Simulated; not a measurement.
# Rb2As2Pd: a trial structure relaxed, part 3 of 3

Where does Rb2As2Pd go from the start given, ThCr2Si2 type (I4/mmm, No. 139)?

DFT PBE, scalar-relativistic, plane waves, PAW. Earlier steps stand in the parts before.

### Step 5. Variant: xc_grid 4, n_extra_bands 2, scf.algorithm density_mixing

Contents of input.yaml:

```yaml
crystal:
  lattice:
    - [-2.4157766626, 2.4157766626, 6.9042274504]
    - [2.4157766626, -2.4157766626, 6.9042274504]
    - [2.4157766626, 2.4157766626, -6.9042274504]
  atoms:
    - { symbol: Rb, position: [0.25, 0.75, 0.5] }
    - { symbol: Rb, position: [0.75, 0.25, 0.5] }
    - { symbol: As, position: [0.5811910103, 0.5811910103, 0.0] }
    - { symbol: As, position: [0.4188089897, 0.4188089897, 0.0] }
    - { symbol: Pd, position: [0.0, 0.0, 0.0] }
basis:
  ecutwfc: 420
  xc_grid: 4
kpoints:
  mp_grid: { grid: [12, 12, 12] }
hamiltonian:
  xc: pbe
scf:
  occupations: { method: gaussian, width: 0.1 }
  n_extra_bands: 2
  algorithm: density_mixing
output:
  forces: true
  eigenvalues: true
  stress: true
```

On the command line:

```console
> dft run input.yaml --threads 1 --pin off --max-ram 2560MiB --backend cpu --events-out ev --progress --plain --runs-dir out
```

The log of the run, shortened:

```text
Warning: RAYON_NUM_THREADS=1 ignored (pool sized by the plan → 1); use --threads N
[...]
scf.n_extra_bands = 2 over 33 filled bands (N_el = 66.0): the run solves 35 bands
[...]
Pseudopotentials: kind: paw
Pseudopotential: Rb, paw, valence charge 9, recommended cutoff 420 eV (normal), Rb.paw
Pseudopotential: As, paw, valence charge 15, recommended cutoff 420 eV (normal), As.paw
Pseudopotential: Pd, paw, valence charge 18, recommended cutoff 420 eV (normal), Pd.paw
[...]
  atom   2  Rb     0.00000000    -0.00000000     0.00000000
  atom   3  As     0.00000000    -0.00000000    -0.00100000
  atom   4  As    -0.00000000    -0.00000000     0.00100000
  atom   5  Pd    -0.00000000    -0.00000000     0.00000000
[...]
--- Stress (GPa, compression-positive) ---
        0.000436       0.000000      -0.000000
        0.000000       0.000436       0.000000
       -0.000000       0.000000       0.002831
  P = ⅓ Tr σ = 0.0012 GPa (0.012 kbar)
--- Band table (eV; the first three rows and the last of 163) ---
[...]
```

Run time: 13 s. Hardware: 1 thread of AMD EPYC 9R45 (Zen 5), shared host; peak memory 1 GiB.

| run | ending | energy change | pressure (GPa) | gap (eV) | force (eV/Å) | cycles | time |
| --- | --- | --- | --- | --- | --- | --- | --- |
| step 4 | converged | 0 | 0.0 | 0.00 | 0.00 | - | 92 s |
| variant | converged | 0.0 meV/atom | 0.0 | 0.00 | 0.00 | 8 | 13 s |

Changing the numerical grids, band count and solver hardly moves the energy: 0.0 meV/atom.

### Step 6. Results

What follows sums up all 3 parts. Changes of volume or cell count from the first structure of part 1.

Formation energies count from the elements, computed with the same settings in runs not shown here.

```
                          quantity                                                                       value
               cell (conventional)  a = 4.832 Å, b = 4.832 Å, c = 13.808 Å, α = 90.00°, β = 90.00°, γ = 90.00°
                       space group                                                            I4/mmm (No. 139)
                            volume                                                               32.23 Å³/atom
                   gap on the mesh                                                                none (metal)
formation energy from the elements                                                              +0.430 eV/atom
```

In words: The space group stayed I4/mmm, and from the first guess the volume went from 30.64 to 32.23 Å³/atom. The formation energy of +0.43 eV/atom is positive, so the elements lie lower than this structure; another structure of the compound can lie lower.
